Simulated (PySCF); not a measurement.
# C4H8O2S: runs on many settings

Aim: see how C4H8O2S (`CSC1OCCO1`) answers to the choice of functional, basis, grid and SCF options.

Programs: PySCF 2.14.0, with density-fitted response routines of our own. Each step states its level of theory. These are calculated values for one molecule, in the gas phase or a continuum, unless marked as measured. Atoms count from 0, in the outputs and in this text.

## 1. Starting geometry

15 atoms, charge 0, multiplicity 1; geometry from: GFN2-xTB.

Bonds of the start (Å): C0–S1 1.81, S1–C2 1.87, C2–O3 1.37, O3–C4 1.42, C4–C5 1.54, C5–O6 1.42, O6–C2 1.38, C0–H7 1.09, C0–H8 1.08, C0–H9 1.09, C2–H10 1.09, C4–H11 1.09, C4–H12 1.09, C5–H13 1.09, C5–H14 1.09.

## 2. Nuclear shieldings: mPW1PW91/3-21G

Job settings and geometry (Å):

```
{"job": {"kind": "nmr", "xc": "mPW1PW91", "basis": "3-21G", "pop": false}, "charge": 0, "multiplicity": 1}
C      2.565783     0.451661     0.049893
S      1.152617     0.509912    -1.083490
C      0.136089    -0.805199    -0.233323
O     -0.975022    -1.114188    -0.976592
C     -1.965564    -0.166690    -0.612176
C     -1.498983     0.344082     0.768806
O     -0.286651    -0.355359     1.000373
H      2.199064     0.552988     1.067266
H      3.212817     1.282929    -0.207530
H      3.094273    -0.489385    -0.078716
H      0.782301    -1.678797    -0.118221
H     -2.924938    -0.684362    -0.583625
H     -1.997878     0.642806    -1.348718
H     -2.185103     0.094611     1.579231
H     -1.313219     1.422981     0.754911
```

Level: GIAO mPW1PW91/3-21G NMR shielding, non-relativistic, gas phase.

Started as:

```sh
$ OMP_NUM_THREADS=1 python probes_run.py task.json out
```

One launch serves the whole session: the jobs run in the order shown.

The log of the run:

```text
coarse grid: 13104 points
cycle   1  E = -701.9807549451  dE =  7.512e-01  |g| = 6.971e-01  |ddm| = 3.793e+00
cycle   2  E = -701.9132273466  dE =  6.753e-02  |g| = 9.544e-01  |ddm| = 1.483e+00
cycle   3  E = -702.0786115785  dE = -1.654e-01  |g| = 4.324e-02  |ddm| = 7.991e-01
cycle   4  E = -702.0789559859  dE = -3.444e-04  |g| = 2.640e-02  |ddm| = 9.987e-02
cycle   5  E = -702.0791462112  dE = -1.902e-04  |g| = 5.916e-03  |ddm| = 4.262e-02
cycle   6  E = -702.0791548722  dE = -8.661e-06  |g| = 9.399e-04  |ddm| = 8.421e-03
final grid: 121976 points
cycle   7  E = -702.1220887216  dE = -1.475e-05  |g| = 7.562e-03  |ddm| = 1.734e-02
cycle   8  E = -702.1220818660  dE =  6.856e-06  |g| = 9.733e-03  |ddm| = 1.494e-02
cycle   9  E = -702.1221012023  dE = -1.934e-05  |g| = 6.156e-04  |ddm| = 8.421e-03
cycle  10  E = -702.1221012863  dE = -8.401e-08  |g| = 9.226e-05  |ddm| = 7.806e-04
cycle  11  E = -702.1221012880  dE = -1.640e-09  |g| = 4.660e-05  |ddm| = 1.737e-04
cycle  12  E = -702.1221012885  dE = -5.352e-10  |g| = 8.942e-06  |ddm| = 5.816e-05
converged SCF energy = -702.1221012885

GIAO shielding tensors (ppm)
atom      isotropic    diamagn.    paramagn.     s11        s22        s33       span
  0 C      193.469     255.251     -61.781    180.815    189.479    210.113     29.298
  1 S      601.799    1049.159    -447.359    419.188    584.600    801.611    382.423
  2 C      104.928     244.192    -139.265     71.052    116.771    126.960     55.908
  3 O      262.388     394.803    -132.415    184.707    266.807    335.649    150.941
  4 C      150.516     244.640     -94.123    117.556    139.837    194.156     76.601
  5 C      152.432     242.850     -90.418    119.045    143.024    195.227     76.182
  6 O      262.252     391.365    -129.112    202.787    260.364    323.606    120.820
  7 H       31.167      29.595       1.572     24.857     31.104     37.541     12.684
  8 H       31.543      31.131       0.412     26.630     28.017     39.982     13.352
  9 H       31.282      30.895       0.387     26.348     29.010     38.490     12.142
 10 H       26.400      29.572      -3.172     22.197     25.945     31.057      8.860
 11 H       29.020      30.142      -1.122     24.165     26.765     36.131     11.966
 12 H       28.944      28.009       0.935     25.212     26.524     35.096      9.884
 13 H       29.131      30.039      -0.908     24.170     27.028     36.195     12.025
 14 H       28.898      27.571       1.328     24.812     27.099     34.783      9.971
```

Wall time 8.9 s (1 thread of Intel Xeon Platinum 8259CL at 2.50GHz, shared host); peak memory 0.49 GiB.

The references, computed at this level on geometries of the same kind, shield at (ppm): ¹H TMS 33.30, ¹³C TMS 209.2, ¹⁷O H2O 331.4. Their shielding less the atom's gives the shift. The references are single molecules in the gas phase, so shifts against H2O, NH3, PH3, H3PO4 or CFCl3 are not on the usual liquid scales and can be off by tens of ppm. Atoms listed in one row are averaged.

| atoms | environment | σ (ppm) | δ (ppm) |
| --- | --- | --- | --- |
| C2 | sp3 carbon bearing two oxygens | 104.9 | 104.2 |
| C4, C5 | sp3 CH2 bonded to O | 151.5 | 57.7 |
| C0 | methyl carbon bonded to S | 193.5 | 15.7 |
| H10 | hydrogen on an sp3 carbon bearing two oxygens | 26.40 | 6.90 |
| H12, H14 | hydrogen on an sp3 CH2 bonded to O | 28.92 | 4.38 |
| H11, H13 | hydrogen on an sp3 CH2 bonded to O | 29.08 | 4.22 |
| H7, H8, H9 | hydrogen on a methyl carbon bonded to S | 31.33 | 1.97 |
| S1 | sulfide sulfur | 602 | – |
| O3, O6 | ether oxygen | 262.3 | 69.1 |

Ring of atoms C2, O3, C4, C5, O6: NICS(0) -12.8, NICS(1) -5.2, NICS(1)zz -12.5 ppm (means of both faces). The ring holds saturated atoms, so no π current runs round it: these values come from its σ bonds, any local π bonds and neighbouring rings, and say nothing of aromaticity.

## 3. Nuclear shieldings: BLYP/pcSseg-1

Same as in step 2 but for these lines:

```diff
@@ -1,2 +1,2 @@
-{"job": {"kind": "nmr", "xc": "mPW1PW91", "basis": "3-21G", "pop": false}, "charge": 0, "multiplicity": 1}
+{"job": {"kind": "nmr", "xc": "BLYP", "basis": "pcSseg-1", "pop": false, "scf": {"guess": "atom"}}, "charge": 0, "multiplicity": 1}
 C      2.565783     0.451661     0.049893
```

Level: GIAO BLYP/pcSseg-1 NMR shielding, non-relativistic, gas phase.

The log of the run:

```text
final grid: 121976 points
cycle   1  E = -705.2091310443  dE =  1.851e+00  |g| = 1.466e+00  |ddm| = 3.794e+00
cycle   2  E = -704.3427733183  dE =  8.664e-01  |g| = 2.365e+00  |ddm| = 3.826e+00
cycle   3  E = -705.6535015764  dE = -1.311e+00  |g| = 4.354e-01  |ddm| = 3.138e+00
cycle   4  E = -705.6871981393  dE = -3.370e-02  |g| = 1.827e-01  |ddm| = 5.723e-01
cycle   5  E = -705.6937497540  dE = -6.552e-03  |g| = 5.380e-02  |ddm| = 1.649e-01
cycle   6  E = -705.6943195287  dE = -5.698e-04  |g| = 1.975e-02  |ddm| = 7.309e-02
cycle   7  E = -705.6943959435  dE = -7.641e-05  |g| = 5.122e-03  |ddm| = 1.944e-02
cycle   8  E = -705.6943999690  dE = -4.026e-06  |g| = 2.170e-03  |ddm| = 6.242e-03
cycle   9  E = -705.6944009213  dE = -9.524e-07  |g| = 4.778e-04  |ddm| = 2.018e-03
cycle  10  E = -705.6944009724  dE = -5.103e-08  |g| = 1.611e-04  |ddm| = 6.384e-04
cycle  11  E = -705.6944009783  dE = -5.912e-09  |g| = 6.446e-05  |ddm| = 2.415e-04
cycle  12  E = -705.6944009792  dE = -9.209e-10  |g| = 1.473e-05  |ddm| = 8.079e-05
converged SCF energy = -705.6944009792

GIAO shielding tensors (ppm)
atom      isotropic    diamagn.    paramagn.     s11        s22        s33       span
  0 C      158.242     249.968     -91.726    143.820    151.577    179.329     35.509
  1 S      446.097    1058.490    -612.393    228.084    434.538    675.668    447.584
  2 C       52.033     248.270    -196.236     19.135     64.650     72.315     53.180
  3 O      213.419     398.134    -184.715    129.055    216.667    294.534    165.479
  4 C      107.425     247.854    -140.429     70.310     92.573    159.394     89.083
  5 C      110.121     246.393    -136.272     71.598     97.777    160.989     89.391
  6 O      214.132     399.641    -185.509    151.952    208.759    281.685    129.733
  7 H       29.471      31.580      -2.108     23.750     29.100     35.564     11.814
  8 H       29.848      29.166       0.683     25.422     26.934     37.189     11.767
  9 H       29.476      29.996      -0.520     24.338     27.567     36.524     12.185
 10 H       24.905      31.198      -6.293     21.606     24.589     28.520      6.915
 11 H       27.598      28.193      -0.595     23.734     25.593     33.467      9.732
 12 H       27.445      30.132      -2.687     24.360     25.210     32.766      8.407
 13 H       27.685      28.751      -1.066     23.662     25.849     33.543      9.881
 14 H       27.308      30.393      -3.085     23.867     25.625     32.431      8.564
```

It took 37 s on 1 thread of Intel Xeon Platinum 8259CL at 2.50GHz, shared host; peak memory 0.64 GiB.

This run: σ C2 52.0, C4 108.8, C0 158.2, S1 446, H10 24.91, H12 27.38 ppm (means over like atoms).

## 4. Shielding tensors: BP86/6-31++G** in dimethylsulfoxide

Same as in step 3 but for these lines:

```diff
@@ -1,2 +1,2 @@
-{"job": {"kind": "nmr", "xc": "BLYP", "basis": "pcSseg-1", "pop": false, "scf": {"guess": "atom"}}, "charge": 0, "multiplicity": 1}
+{"job": {"kind": "nmr", "xc": "BP86", "basis": "6-31++G**", "solvent": "dimethylsulfoxide", "pop": false}, "charge": 0, "multiplicity": 1}
 C      2.565783     0.451661     0.049893
```

With the program's defaults for keys left out, this is: GIAO BP86/6-31++G** NMR shielding, non-relativistic, IEF-PCM dimethylsulfoxide.

The log of the run:

```text
coarse grid: 13104 points
cycle   1  E = -705.8705655093  dE =  8.674e-01  |g| = 7.617e-01  |ddm| = 4.092e+00
cycle   2  E = -705.6002290712  dE =  2.703e-01  |g| = 1.412e+00  |ddm| = 2.733e+00
cycle   3  E = -705.9828707711  dE = -3.826e-01  |g| = 1.537e-01  |ddm| = 1.974e+00
cycle   4  E = -705.9879004440  dE = -5.030e-03  |g| = 5.636e-02  |ddm| = 2.940e-01
cycle   5  E = -705.9886352177  dE = -7.348e-04  |g| = 1.823e-02  |ddm| = 1.019e-01
cycle   6  E = -705.9887076494  dE = -7.243e-05  |g| = 6.885e-03  |ddm| = 3.557e-02
cycle   7  E = -705.9887181013  dE = -1.045e-05  |g| = 1.578e-03  |ddm| = 1.218e-02
cycle   8  E = -705.9887186168  dE = -5.155e-07  |g| = 4.148e-04  |ddm| = 2.645e-03
final grid: 121976 points
cycle   9  E = -705.8952499208  dE = -2.957e-05  |g| = 1.319e-02  |ddm| = 6.970e-02
cycle  10  E = -705.8951630465  dE =  8.687e-05  |g| = 2.474e-02  |ddm| = 3.449e-02
cycle  11  E = -705.8952843260  dE = -1.213e-04  |g| = 1.889e-03  |ddm| = 2.423e-02
cycle  12  E = -705.8952851294  dE = -8.034e-07  |g| = 3.407e-04  |ddm| = 2.987e-03
cycle  13  E = -705.8952851581  dE = -2.867e-08  |g| = 1.059e-04  |ddm| = 8.434e-04
cycle  14  E = -705.8952851604  dE = -2.331e-09  |g| = 3.600e-05  |ddm| = 1.695e-04
cycle  15  E = -705.8952851606  dE = -2.176e-10  |g| = 1.251e-05  |ddm| = 5.770e-05
converged SCF energy = -705.8952851606

GIAO shielding tensors (ppm)
atom      isotropic    diamagn.    paramagn.     s11        s22        s33       span
  0 C      176.978     254.209     -77.232    162.190    170.689    198.053     35.862
  1 S      513.599    1052.615    -539.016    312.768    495.556    732.474    419.706
  2 C       78.290     247.491    -169.200     46.612     90.938     97.322     50.710
  3 O      233.531     388.791    -155.259    155.868    237.369    307.357    151.489
  4 C      128.421     245.389    -116.968     91.858    114.315    179.091     87.234
  5 C      131.195     242.901    -111.705     93.241    119.692    180.654     87.413
  6 O      234.922     392.584    -157.663    179.283    229.139    296.343    117.060
  7 H       29.535      30.251      -0.715     23.748     29.159     35.700     11.952
  8 H       29.623      29.557       0.066     24.848     26.724     37.297     12.449
  9 H       29.270      29.854      -0.584     24.010     27.210     36.589     12.579
 10 H       24.615      30.876      -6.261     21.088     24.481     28.276      7.188
 11 H       27.245      28.742      -1.497     23.034     25.293     33.407     10.373
 12 H       27.182      28.145      -0.963     24.111     24.788     32.648      8.537
 13 H       27.306      28.462      -1.156     23.029     25.441     33.449     10.419
 14 H       27.061      27.619      -0.557     23.602     25.233     32.350      8.749
```

Run time: 26 s. Hardware: 1 thread of Intel Xeon Platinum 8259CL at 2.50GHz, shared host; peak memory 0.77 GiB.

This run: σ C2 78.3, C4 129.8, C0 177.0, S1 514, H10 24.62, H12 27.12 ppm (means over like atoms).

## 5. Ultraviolet spectrum: PW91/pcSseg-0

Same as in step 4 but for these lines:

```diff
@@ -1,2 +1,2 @@
-{"job": {"kind": "nmr", "xc": "BP86", "basis": "6-31++G**", "solvent": "dimethylsulfoxide", "pop": false}, "charge": 0, "multiplicity": 1}
+{"job": {"kind": "uv", "xc": "PW91", "basis": "pcSseg-0", "nstates": 1, "ntriplets": 5, "tda": false, "scf": {"aux": "def2-qzvpp-jkfit"}, "grid": 3}, "charge": 0, "multiplicity": 1}
 C      2.565783     0.451661     0.049893
```

Method: TDDFT PW91/pcSseg-0, vertical, gas phase, core orbitals frozen in the response.

The log of the run:

```text
final grid: 181984 points
cycle   1  E = -704.4410388040  dE =  8.685e-01  |g| = 7.695e-01  |ddm| = 3.962e+00
cycle   2  E = -704.1653654840  dE =  2.757e-01  |g| = 1.451e+00  |ddm| = 2.378e+00
cycle   3  E = -704.5539468806  dE = -3.886e-01  |g| = 1.214e-01  |ddm| = 1.585e+00
cycle   4  E = -704.5573406890  dE = -3.394e-03  |g| = 5.673e-02  |ddm| = 3.213e-01
cycle   5  E = -704.5580977312  dE = -7.570e-04  |g| = 2.043e-02  |ddm| = 1.059e-01
cycle   6  E = -704.5581994414  dE = -1.017e-04  |g| = 3.575e-03  |ddm| = 3.245e-02
cycle   7  E = -704.5582010522  dE = -1.611e-06  |g| = 2.407e-03  |ddm| = 6.227e-03
cycle   8  E = -704.5582022169  dE = -1.165e-06  |g| = 9.649e-05  |ddm| = 2.892e-03
cycle   9  E = -704.5582022193  dE = -2.357e-09  |g| = 4.561e-05  |ddm| = 2.558e-04
cycle  10  E = -704.5582022198  dE = -5.250e-10  |g| = 1.208e-05  |ddm| = 7.610e-05
converged SCF energy = -704.5582022198

Static polarisability (au): isotropic 58.620, principal 47.250 51.172 77.436

Singlet excitations
state   eV       nm        f      main configurations
  1   5.8182    213.1   0.00223   H->L 0.98

Triplet excitations (Tamm-Dancoff, eV): 5.3369 6.1658 6.1980 6.3394 6.7909
```

Run time: 16 s. Hardware: 1 thread of Intel Xeon Platinum 8259CL at 2.50GHz, shared host; peak memory 0.49 GiB.

Frontier orbitals and where they lie:

| orbital | eV | atoms |
| --- | --- | --- |
| HOMO−3 | -8.19 | S1 42 %, O6 20 %, C0 16 % |
| HOMO−2 | -6.64 | O3 43 %, O6 27 %, H12 5 % |
| HOMO−1 | -6.06 | S1 32 %, O6 31 %, O3 19 % |
| HOMO | -5.21 | S1 84 %, O6 4 % |
| LUMO | 0.39 | S1 34 %, C0 22 %, C2 18 % |
| LUMO+1 | 1.08 | C5 16 %, H11 12 %, H13 12 % |
| LUMO+2 | 1.36 | C2 20 %, H10 16 %, S1 16 % |

With each of the 1 states as a Gaussian band of 0.4 eV half-width at 1/e, the curve within the window shown has maxima at 213 nm (ε 90) L/(mol cm). Beyond the last state computed it falls off for lack of states. The curve at chosen wavelengths:

(nm, ε (L/mol/cm)): (203, 51), (204, 57), (206, 68), (207, 73), (208, 78), (210, 85), (211, 88), (213, 90), (214, 90), (215, 89), (217, 85), (218, 82), (219, 79), (221, 70), (222, 66), (223, 61), (225, 52), (226, 47), (227, 42), (229, 34), (230, 30), (232, 23), (233, 20), (234, 18), (236, 13), (237, 11)

Ground-state properties from the same run:

| property | computed |
| --- | --- |
| dipole moment (D) | 1.96 |
| polarisability (Å³) | 8.69 |
| HOMO–LUMO gap (eV) | 5.61 |
| −ε(HOMO) (eV) | 5.21 |

(Part 1 of 2 ends here.)
